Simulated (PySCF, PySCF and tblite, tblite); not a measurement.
# C₅H₅NO: conformers and averaged spectra, part 3 of 4

PySCF and tblite. Atoms count from 0.

## Step 18: Single-point energy, conformer 2: PBE0/def2-TZVP in chloroform

The job: settings as JSON, then the geometry in Å.

```
{"job": {"xc": "PBE0", "basis": "def2-TZVP", "solvent": "chloroform", "kind": "sp"}, "charge": 0, "multiplicity": 1}
O      2.845186    -0.765946    -0.203322
C      2.056861     0.131416    -0.019247
C      0.613011    -0.011020    -0.044568
C     -0.174655    -1.134699    -0.271926
C     -1.520896    -0.729841    -0.188302
C     -1.523260     0.631205     0.088306
N     -0.237400     1.047701     0.170997
H      2.412143     1.177265     0.191593
H      0.218362    -2.128405    -0.474540
H     -2.404276    -1.352447    -0.313944
H     -2.353531     1.320130     0.229621
H      0.060222     1.994876     0.364001
```

Output:

```text
coarse grid: 10680 points
cycle   1  E = -323.1484773137  dE =  1.383e+00  |g| = 7.981e-01  |ddm| = 2.933e+00
cycle   2  E = -322.7662792218  dE =  3.822e-01  |g| = 1.603e+00  |ddm| = 6.338e+00
cycle   3  E = -323.2734969008  dE = -5.072e-01  |g| = 1.389e-01  |ddm| = 5.325e+00
cycle   4  E = -323.2770513821  dE = -3.554e-03  |g| = 7.406e-02  |ddm| = 1.577e-01
cycle   5  E = -323.2783032658  dE = -1.252e-03  |g| = 1.870e-02  |ddm| = 7.897e-02
cycle   6  E = -323.2783806686  dE = -7.740e-05  |g| = 6.105e-03  |ddm| = 2.205e-02
cycle   7  E = -323.2783882916  dE = -7.623e-06  |g| = 2.022e-03  |ddm| = 8.358e-03
final grid: 105104 points
cycle   8  E = -323.2631819449  dE = -3.664e-05  |g| = 1.211e-02  |ddm| = 9.375e-02
cycle   9  E = -323.2631139309  dE =  6.801e-05  |g| = 2.237e-02  |ddm| = 3.761e-02
cycle  10  E = -323.2632105986  dE = -9.667e-05  |g| = 2.063e-03  |ddm| = 3.071e-02
cycle  11  E = -323.2632114114  dE = -8.128e-07  |g| = 3.791e-04  |ddm| = 2.978e-03
cycle  12  E = -323.2632114390  dE = -2.759e-08  |g| = 1.461e-04  |ddm| = 3.676e-04
cycle  13  E = -323.2632114435  dE = -4.488e-09  |g| = 3.627e-05  |ddm| = 1.814e-04
cycle  14  E = -323.2632114437  dE = -2.586e-10  |g| = 1.680e-05  |ddm| = 3.622e-05
converged SCF energy = -323.2632114437
```

Run time: 12 s. Hardware: 1 thread of Arm Neoverse V1, shared host; peak memory 0.89 GiB.

In short: HOMO -6.71 eV, LUMO -1.38 eV; dipole 5.73 D.

## Step 19: Boltzmann average: properties at PBE0/pcSseg-1 in chloroform

The job: settings as JSON, then the geometry in Å.

```
{"job": {"study": "conf", "smiles": "O=Cc1ccc[nH]1", "search": {"seed": 6660, "n_embed": 90, "ff_keep": 14, "window": 4.0, "nmax": 5, "temps": [220, 260, 298.15, 340, 380], "t_ref": 298.15, "order": 0.001, "geom": true}, "level": {"nmr": {"xc": "PBE0", "basis": "pcSseg-1", "solvent": "chloroform"}, "sp": {"xc": "PBE0", "basis": "def2-TZVP", "solvent": "chloroform"}}, "kind": "conf"}, "charge": 0, "multiplicity": 1}
O      2.580084    -1.071445     0.612620
C      2.045160    -0.178510    -0.012314
C      0.613344     0.034487    -0.024194
C     -0.190637     0.968446    -0.672486
C     -1.525635     0.685088    -0.318874
C     -1.497759    -0.411934     0.534466
N     -0.209858    -0.786488     0.698639
H      2.635180     0.543271    -0.627525
H      0.164722     1.761701    -1.327889
H     -2.418813     1.214230    -0.644166
H     -2.312395    -0.939332     1.026832
H      0.151530    -1.550944     1.256730
```

Output:

```text
conformer  sym    E(xTB)   E(DFT)   G(298.15 K)  weight  dipole/D
    1     Cs      0.000    0.000    0.000   0.9695    3.292
    2     Cs      2.388    2.244    2.049   0.0305    5.729

mean shielding (ppm) by class
class atoms           220 K      260 K   298.15 K      340 K      380 K
  0 O  0           -221.374    -221.54   -221.753   -222.034   -222.334
  1 C  1              1.279      1.293      1.311      1.334       1.36
  2 C  2              48.52     48.516     48.511     48.504     48.496
  3 C  3             60.404      60.45     60.509     60.587     60.671
  4 C  4             68.193     68.191     68.189     68.186     68.183
  5 C  5             54.497     54.494     54.491     54.486     54.481
  6 N  6             89.901      89.84     89.762     89.659     89.548
  7 H  7             21.737     21.736     21.735     21.734     21.733
  8 H  8             24.171     24.168     24.164     24.159     24.153
  9 H  9              24.69     24.689     24.688     24.686     24.685
 10 H  10            24.013     24.013     24.014     24.015     24.016
 11 H  11            22.196     22.202     22.209     22.218     22.228
```

Wall time 47 s (1 thread of Arm Neoverse V1, shared host). This counts the runs that the step sums up.

Against the first level, at 298 K (shifts, ppm; largest changes first):

```tsv
atoms	PBE0/pcSseg-1	PBE0/pcSseg-1 in chloroform	change
O0	592.7	562.7	-30.0
N6	172.3	178.0	+5.7
C5	127.2	130.7	+3.5
C1	180.7	183.9	+3.1
C3	122.6	124.7	+2.1
C2	136.0	136.7	+0.7
C4	116.5	117.0	+0.5
H11	8.66	9.04	+0.38
H10	6.92	7.23	+0.31
H8	6.85	7.08	+0.23
```

Weights: from PBE0/def2-TZVP energies 1: 100 %, 2: 0 %; from PBE0/def2-TZVP in chloroform energies 1: 97 %, 2: 3 % (with a dispersion term where the level has one and the same thermal terms, so they don't follow from the SCF energies alone). Times: 49 s and 47 s.

## Step 20: Shieldings, conformer 1: PBE0/pcSseg-1 in acetone

The job: settings as JSON, then the geometry in Å.

```
{"job": {"xc": "PBE0", "basis": "pcSseg-1", "solvent": "acetone", "kind": "nmr", "pop": false}, "charge": 0, "multiplicity": 1}
O      2.580084    -1.071445     0.612620
C      2.045160    -0.178510    -0.012314
C      0.613344     0.034487    -0.024194
C     -0.190637     0.968446    -0.672486
C     -1.525635     0.685088    -0.318874
C     -1.497759    -0.411934     0.534466
N     -0.209858    -0.786488     0.698639
H      2.635180     0.543271    -0.627525
H      0.164722     1.761701    -1.327889
H     -2.418813     1.214230    -0.644166
H     -2.312395    -0.939332     1.026832
H      0.151530    -1.550944     1.256730
```

Output:

```text
coarse grid: 10680 points
cycle   1  E = -322.9505188868  dE =  1.382e+00  |g| = 7.546e-01  |ddm| = 3.323e+00
cycle   2  E = -322.6604642858  dE =  2.901e-01  |g| = 1.436e+00  |ddm| = 2.222e+00
cycle   3  E = -323.0611953912  dE = -4.007e-01  |g| = 1.195e-01  |ddm| = 1.680e+00
cycle   4  E = -323.0640135256  dE = -2.818e-03  |g| = 5.799e-02  |ddm| = 1.486e-01
cycle   5  E = -323.0647677434  dE = -7.542e-04  |g| = 1.750e-02  |ddm| = 5.864e-02
cycle   6  E = -323.0648364507  dE = -6.871e-05  |g| = 5.031e-03  |ddm| = 1.624e-02
cycle   7  E = -323.0648415626  dE = -5.112e-06  |g| = 1.590e-03  |ddm| = 4.364e-03
final grid: 105104 points
cycle   8  E = -323.1137080385  dE = -1.072e-05  |g| = 1.187e-02  |ddm| = 3.140e-02
cycle   9  E = -323.1136472418  dE =  6.080e-05  |g| = 2.158e-02  |ddm| = 2.740e-02
cycle  10  E = -323.1137363148  dE = -8.907e-05  |g| = 1.797e-03  |ddm| = 1.871e-02
cycle  11  E = -323.1137369685  dE = -6.537e-07  |g| = 2.442e-04  |ddm| = 1.370e-03
cycle  12  E = -323.1137369795  dE = -1.099e-08  |g| = 1.228e-04  |ddm| = 2.542e-04
cycle  13  E = -323.1137369826  dE = -3.088e-09  |g| = 3.079e-05  |ddm| = 9.867e-05
cycle  14  E = -323.1137369828  dE = -1.967e-10  |g| = 1.312e-05  |ddm| = 3.655e-05
converged SCF energy = -323.1137369828

GIAO shielding tensors (ppm)
atom      isotropic    diamagn.    paramagn.     s11        s22        s33       span
  0 O     -210.461     399.768    -610.228   -720.578   -308.604    397.801   1118.379
  1 C        0.442     242.698    -242.256    -83.104    -13.109     97.538    180.642
  2 C       48.570     256.814    -208.244     -6.121     24.592    127.240    133.361
  3 C       59.883     251.739    -191.856    -16.065     29.186    166.528    182.593
  4 C       68.283     255.231    -186.948     -8.752     53.442    160.157    168.909
  5 C       53.571     250.122    -196.551    -24.440     43.060    142.093    166.533
  6 N       88.849     327.744    -238.895    -10.505     79.256    197.796    208.301
  7 H       21.728      26.769      -5.041     18.501     22.466     24.218      5.717
  8 H       24.090      31.382      -7.292     22.133     24.890     25.247      3.113
  9 H       24.640      30.312      -5.672     22.114     25.369     26.438      4.324
 10 H       23.898      28.900      -5.002     20.468     25.118     26.108      5.639
 11 H       22.060      32.334     -10.274     15.149     23.055     27.975     12.826
```

Wall time 11 s (1 thread of Arm Neoverse V1, shared host); peak memory 0.79 GiB.

In short: HOMO -6.78 eV, LUMO -1.39 eV; dipole 3.31 D.

## Step 21: Single-point energy, conformer 1: PBE0/def2-TZVP in acetone

The job, as its differences from that of step 20:

```diff
@@ -1,2 +1,2 @@
-{"job": {"xc": "PBE0", "basis": "pcSseg-1", "solvent": "acetone", "kind": "nmr", "pop": false}, "charge": 0, "multiplicity": 1}
+{"job": {"xc": "PBE0", "basis": "def2-TZVP", "solvent": "acetone", "kind": "sp"}, "charge": 0, "multiplicity": 1}
 O      2.580084    -1.071445     0.612620
```

Output:

```text
coarse grid: 10680 points
cycle   1  E = -323.1653291309  dE =  1.373e+00  |g| = 7.762e-01  |ddm| = 2.901e+00
cycle   2  E = -322.8464384413  dE =  3.189e-01  |g| = 1.499e+00  |ddm| = 3.999e+00
cycle   3  E = -323.2806745235  dE = -4.342e-01  |g| = 1.354e-01  |ddm| = 3.290e+00
cycle   4  E = -323.2841395105  dE = -3.465e-03  |g| = 6.854e-02  |ddm| = 1.439e-01
cycle   5  E = -323.2852056400  dE = -1.066e-03  |g| = 1.882e-02  |ddm| = 6.527e-02
cycle   6  E = -323.2852841904  dE = -7.855e-05  |g| = 5.544e-03  |ddm| = 1.839e-02
cycle   7  E = -323.2852905415  dE = -6.351e-06  |g| = 1.797e-03  |ddm| = 6.177e-03
final grid: 105104 points
cycle   8  E = -323.2695434320  dE = -3.594e-05  |g| = 1.160e-02  |ddm| = 7.790e-02
cycle   9  E = -323.2694854813  dE =  5.795e-05  |g| = 2.096e-02  |ddm| = 2.763e-02
cycle  10  E = -323.2695697823  dE = -8.430e-05  |g| = 1.937e-03  |ddm| = 2.188e-02
cycle  11  E = -323.2695704827  dE = -7.004e-07  |g| = 3.831e-04  |ddm| = 2.084e-03
cycle  12  E = -323.2695705097  dE = -2.706e-08  |g| = 1.537e-04  |ddm| = 3.231e-04
cycle  13  E = -323.2695705146  dE = -4.894e-09  |g| = 3.747e-05  |ddm| = 1.556e-04
cycle  14  E = -323.2695705149  dE = -2.900e-10  |g| = 1.652e-05  |ddm| = 5.202e-05
converged SCF energy = -323.2695705149
```

It took 13 s on 1 thread of Arm Neoverse V1, shared host; peak memory 0.89 GiB.

This run: HOMO -6.73 eV, LUMO -1.42 eV; dipole 3.48 D.

## Step 22: Shieldings, conformer 2: PBE0/pcSseg-1 in acetone

The job: settings as JSON, then the geometry in Å.

```
{"job": {"xc": "PBE0", "basis": "pcSseg-1", "solvent": "acetone", "kind": "nmr", "pop": false}, "charge": 0, "multiplicity": 1}
O      2.845186    -0.765946    -0.203322
C      2.056861     0.131416    -0.019247
C      0.613011    -0.011020    -0.044568
C     -0.174655    -1.134699    -0.271926
C     -1.520896    -0.729841    -0.188302
C     -1.523260     0.631205     0.088306
N     -0.237400     1.047701     0.170997
H      2.412143     1.177265     0.191593
H      0.218362    -2.128405    -0.474540
H     -2.404276    -1.352447    -0.313944
H     -2.353531     1.320130     0.229621
H      0.060222     1.994876     0.364001
```

Output:

```text
coarse grid: 10680 points
cycle   1  E = -322.9431268242  dE =  1.382e+00  |g| = 7.669e-01  |ddm| = 3.314e+00
cycle   2  E = -322.6337617603  dE =  3.094e-01  |g| = 1.473e+00  |ddm| = 2.663e+00
cycle   3  E = -323.0587203929  dE = -4.250e-01  |g| = 1.163e-01  |ddm| = 2.019e+00
cycle   4  E = -323.0613806009  dE = -2.660e-03  |g| = 5.711e-02  |ddm| = 1.449e-01
cycle   5  E = -323.0621178041  dE = -7.372e-04  |g| = 1.605e-02  |ddm| = 5.855e-02
cycle   6  E = -323.0621756154  dE = -5.781e-05  |g| = 4.873e-03  |ddm| = 1.536e-02
cycle   7  E = -323.0621803438  dE = -4.728e-06  |g| = 1.614e-03  |ddm| = 4.190e-03
final grid: 105104 points
cycle   8  E = -323.1114544104  dE = -1.006e-05  |g| = 1.212e-02  |ddm| = 3.194e-02
cycle   9  E = -323.1113908111  dE =  6.360e-05  |g| = 2.206e-02  |ddm| = 3.086e-02
cycle  10  E = -323.1114838948  dE = -9.308e-05  |g| = 1.819e-03  |ddm| = 2.121e-02
cycle  11  E = -323.1114845792  dE = -6.844e-07  |g| = 2.352e-04  |ddm| = 1.483e-03
cycle  12  E = -323.1114845900  dE = -1.075e-08  |g| = 1.133e-04  |ddm| = 2.629e-04
cycle  13  E = -323.1114845927  dE = -2.762e-09  |g| = 2.647e-05  |ddm| = 9.674e-05
cycle  14  E = -323.1114845929  dE = -1.390e-10  |g| = 1.280e-05  |ddm| = 3.085e-05
converged SCF energy = -323.1114845929

GIAO shielding tensors (ppm)
atom      isotropic    diamagn.    paramagn.     s11        s22        s33       span
  0 O     -223.182     399.711    -622.893   -747.686   -307.823    385.961   1133.648
  1 C        1.140     242.418    -241.278    -79.569    -10.789     93.778    173.347
  2 C       48.033     257.745    -209.712    -26.345     45.772    124.670    151.015
  3 C       65.935     251.616    -185.681    -15.422     41.502    171.724    187.145
  4 C       68.381     255.021    -186.640     -9.910     53.841    161.212    171.123
  5 C       52.874     250.478    -197.604    -24.320     41.532    141.410    165.730
  6 N       80.660     327.946    -247.286     -8.928     66.013    184.896    193.823
  7 H       21.648      26.373      -4.725     18.153     22.438     24.354      6.201
  8 H       23.874      31.865      -7.990     20.987     24.903     25.733      4.746
  9 H       24.568      30.326      -5.758     21.890     25.435     26.379      4.489
 10 H       23.939      28.982      -5.043     20.732     24.860     26.225      5.494
 11 H       22.475      31.707      -9.232     17.143     22.298     27.983     10.841
```

Wall time 11 s (1 thread of Arm Neoverse V1, shared host); peak memory 0.8 GiB.

In short: HOMO -6.76 eV, LUMO -1.37 eV; dipole 6.04 D.

## Step 23: Single-point energy, conformer 2: PBE0/def2-TZVP in acetone

The job, as its differences from that of step 22:

```diff
@@ -1,2 +1,2 @@
-{"job": {"xc": "PBE0", "basis": "pcSseg-1", "solvent": "acetone", "kind": "nmr", "pop": false}, "charge": 0, "multiplicity": 1}
+{"job": {"xc": "PBE0", "basis": "def2-TZVP", "solvent": "acetone", "kind": "sp"}, "charge": 0, "multiplicity": 1}
 O      2.845186    -0.765946    -0.203322
```

Output:

```text
coarse grid: 10680 points
cycle   1  E = -323.1573558899  dE =  1.374e+00  |g| = 7.890e-01  |ddm| = 2.931e+00
cycle   2  E = -322.8161149617  dE =  3.412e-01  |g| = 1.540e+00  |ddm| = 5.796e+00
cycle   3  E = -323.2779909622  dE = -4.619e-01  |g| = 1.325e-01  |ddm| = 4.826e+00
cycle   4  E = -323.2812775312  dE = -3.287e-03  |g| = 6.837e-02  |ddm| = 1.448e-01
cycle   5  E = -323.2823457410  dE = -1.068e-03  |g| = 1.723e-02  |ddm| = 7.202e-02
cycle   6  E = -323.2824115198  dE = -6.578e-05  |g| = 5.428e-03  |ddm| = 2.051e-02
cycle   7  E = -323.2824174731  dE = -5.953e-06  |g| = 1.839e-03  |ddm| = 7.410e-03
final grid: 105104 points
cycle   8  E = -323.2671890626  dE = -3.833e-05  |g| = 1.171e-02  |ddm| = 9.321e-02
cycle   9  E = -323.2671298986  dE =  5.916e-05  |g| = 2.116e-02  |ddm| = 3.530e-02
cycle  10  E = -323.2672159039  dE = -8.601e-05  |g| = 1.954e-03  |ddm| = 2.870e-02
cycle  11  E = -323.2672166280  dE = -7.241e-07  |g| = 3.733e-04  |ddm| = 2.819e-03
cycle  12  E = -323.2672166545  dE = -2.648e-08  |g| = 1.463e-04  |ddm| = 3.410e-04
cycle  13  E = -323.2672166590  dE = -4.496e-09  |g| = 3.452e-05  |ddm| = 1.737e-04
cycle  14  E = -323.2672166592  dE = -2.360e-10  |g| = 1.598e-05  |ddm| = 3.676e-05
converged SCF energy = -323.2672166592
```

Run time: 12 s. Hardware: 1 thread of Arm Neoverse V1, shared host; peak memory 0.91 GiB.

Key values: HOMO -6.71 eV, LUMO -1.40 eV; dipole 6.17 D.

## Step 24: Boltzmann average: properties at PBE0/pcSseg-1 in acetone

The job: settings as JSON, then the geometry in Å.

```
{"job": {"study": "conf", "smiles": "O=Cc1ccc[nH]1", "search": {"seed": 6660, "n_embed": 90, "ff_keep": 14, "window": 4.0, "nmax": 5, "temps": [220, 260, 298.15, 340, 380], "t_ref": 298.15, "order": 0.001, "geom": true}, "level": {"nmr": {"xc": "PBE0", "basis": "pcSseg-1", "solvent": "acetone"}, "sp": {"xc": "PBE0", "basis": "def2-TZVP", "solvent": "acetone"}}, "kind": "conf"}, "charge": 0, "multiplicity": 1}
O      2.580084    -1.071445     0.612620
C      2.045160    -0.178510    -0.012314
C      0.613344     0.034487    -0.024194
C     -0.190637     0.968446    -0.672486
C     -1.525635     0.685088    -0.318874
C     -1.497759    -0.411934     0.534466
N     -0.209858    -0.786488     0.698639
H      2.635180     0.543271    -0.627525
H      0.164722     1.761701    -1.327889
H     -2.418813     1.214230    -0.644166
H     -2.312395    -0.939332     1.026832
H      0.151530    -1.550944     1.256730
```

Output:

```text
conformer  sym    E(xTB)   E(DFT)   G(298.15 K)  weight  dipole/D
    1     Cs      0.000    0.000    0.000   0.8994    3.480
    2     Cs      2.388    1.493    1.298   0.1006    6.172

mean shielding (ppm) by class
class atoms           220 K      260 K   298.15 K      340 K      380 K
  0 O  0           -211.062   -211.401   -211.741   -212.107    -212.44
  1 C  1              0.475      0.493      0.512      0.532       0.55
  2 C  2             48.545      48.53     48.516     48.501     48.487
  3 C  3             60.169      60.33     60.492     60.666     60.825
  4 C  4             68.287      68.29     68.293     68.295     68.298
  5 C  5             53.538     53.519     53.501      53.48     53.462
  6 N  6             88.462     88.244     88.025     87.789     87.575
  7 H  7             21.724     21.722      21.72     21.718     21.716
  8 H  8              24.08     24.074     24.068     24.062     24.056
  9 H  9             24.637     24.635     24.633     24.631     24.629
 10 H  10              23.9     23.901     23.902     23.903     23.904
 11 H  11             22.08     22.091     22.102     22.114     22.124
```

Run time: 47 s. Hardware: 1 thread of Arm Neoverse V1, shared host. This counts the runs that the step sums up.

Against the first level, at 298 K (shifts, ppm; largest changes first):

```tsv
atoms	PBE0/pcSseg-1	PBE0/pcSseg-1 in acetone	change
O0	592.7	554.5	-38.2
N6	172.3	180.4	+8.1
C5	127.2	131.9	+4.8
C1	180.7	184.9	+4.2
C3	122.6	124.9	+2.4
C2	136.0	136.9	+1.0
C4	116.5	117.1	+0.7
H11	8.66	9.14	+0.48
H10	6.92	7.34	+0.42
H8	6.85	7.17	+0.32
```

Weights: from PBE0/def2-TZVP energies 1: 100 %, 2: 0 %; from PBE0/def2-TZVP in acetone energies 1: 90 %, 2: 10 % (with a dispersion term where the level has one and the same thermal terms, so they don't follow from the SCF energies alone). Times: 49 s and 47 s.

## Step 25: Shieldings, conformer 1: PBE0/pcSseg-1 in water

The job: settings as JSON, then the geometry in Å.

```
{"job": {"xc": "PBE0", "basis": "pcSseg-1", "solvent": "water", "kind": "nmr", "pop": false}, "charge": 0, "multiplicity": 1}
O      2.580084    -1.071445     0.612620
C      2.045160    -0.178510    -0.012314
C      0.613344     0.034487    -0.024194
C     -0.190637     0.968446    -0.672486
C     -1.525635     0.685088    -0.318874
C     -1.497759    -0.411934     0.534466
N     -0.209858    -0.786488     0.698639
H      2.635180     0.543271    -0.627525
H      0.164722     1.761701    -1.327889
H     -2.418813     1.214230    -0.644166
H     -2.312395    -0.939332     1.026832
H      0.151530    -1.550944     1.256730
```

Output:

```text
coarse grid: 10680 points
cycle   1  E = -322.9518438412  dE =  1.381e+00  |g| = 7.534e-01  |ddm| = 3.323e+00
cycle   2  E = -322.6671851076  dE =  2.847e-01  |g| = 1.426e+00  |ddm| = 2.195e+00
cycle   3  E = -323.0619885467  dE = -3.948e-01  |g| = 1.180e-01  |ddm| = 1.657e+00
cycle   4  E = -323.0647412587  dE = -2.753e-03  |g| = 5.684e-02  |ddm| = 1.457e-01
cycle   5  E = -323.0654668495  dE = -7.256e-04  |g| = 1.704e-02  |ddm| = 5.718e-02
cycle   6  E = -323.0655319920  dE = -6.514e-05  |g| = 4.917e-03  |ddm| = 1.578e-02
cycle   7  E = -323.0655368649  dE = -4.873e-06  |g| = 1.558e-03  |ddm| = 4.244e-03
final grid: 105104 points
cycle   8  E = -323.1143996505  dE = -1.105e-05  |g| = 1.179e-02  |ddm| = 3.144e-02
cycle   9  E = -323.1143405374  dE =  5.911e-05  |g| = 2.135e-02  |ddm| = 2.705e-02
cycle  10  E = -323.1144275762  dE = -8.704e-05  |g| = 1.775e-03  |ddm| = 1.843e-02
cycle  11  E = -323.1144282149  dE = -6.387e-07  |g| = 2.428e-04  |ddm| = 1.353e-03
cycle  12  E = -323.1144282258  dE = -1.092e-08  |g| = 1.215e-04  |ddm| = 2.523e-04
cycle  13  E = -323.1144282288  dE = -3.029e-09  |g| = 3.022e-05  |ddm| = 9.753e-05
cycle  14  E = -323.1144282290  dE = -1.904e-10  |g| = 1.299e-05  |ddm| = 3.596e-05
converged SCF energy = -323.1144282290

GIAO shielding tensors (ppm)
atom      isotropic    diamagn.    paramagn.     s11        s22        s33       span
  0 O     -207.894     399.858    -607.753   -715.879   -305.870    398.067   1113.946
  1 C        0.233     242.709    -242.476    -82.892    -14.064     97.657    180.549
  2 C       48.584     256.812    -208.228     -6.061     24.570    127.242    133.304
  3 C       59.763     251.696    -191.933    -16.214     28.967    166.537    182.751
  4 C       68.305     255.251    -186.945     -8.711     53.428    160.199    168.910
  5 C       53.339     250.054    -196.715    -24.685     42.585    142.117    166.802
  6 N       88.575     327.721    -239.146    -10.879     78.751    197.853    208.732
  7 H       21.725      26.755      -5.030     18.484     22.474     24.217      5.732
  8 H       24.069      31.371      -7.302     22.108     24.868     25.230      3.122
  9 H       24.628      30.314      -5.686     22.099     25.351     26.433      4.333
 10 H       23.869      28.876      -5.006     20.432     25.090     26.086      5.654
 11 H       22.028      32.296     -10.269     15.110     23.034     27.939     12.829
```

It took 11 s on 1 thread of Arm Neoverse V1, shared host; peak memory 0.8 GiB.

This run: HOMO -6.78 eV, LUMO -1.39 eV; dipole 3.35 D.

(Continued in part 4 of 4.)
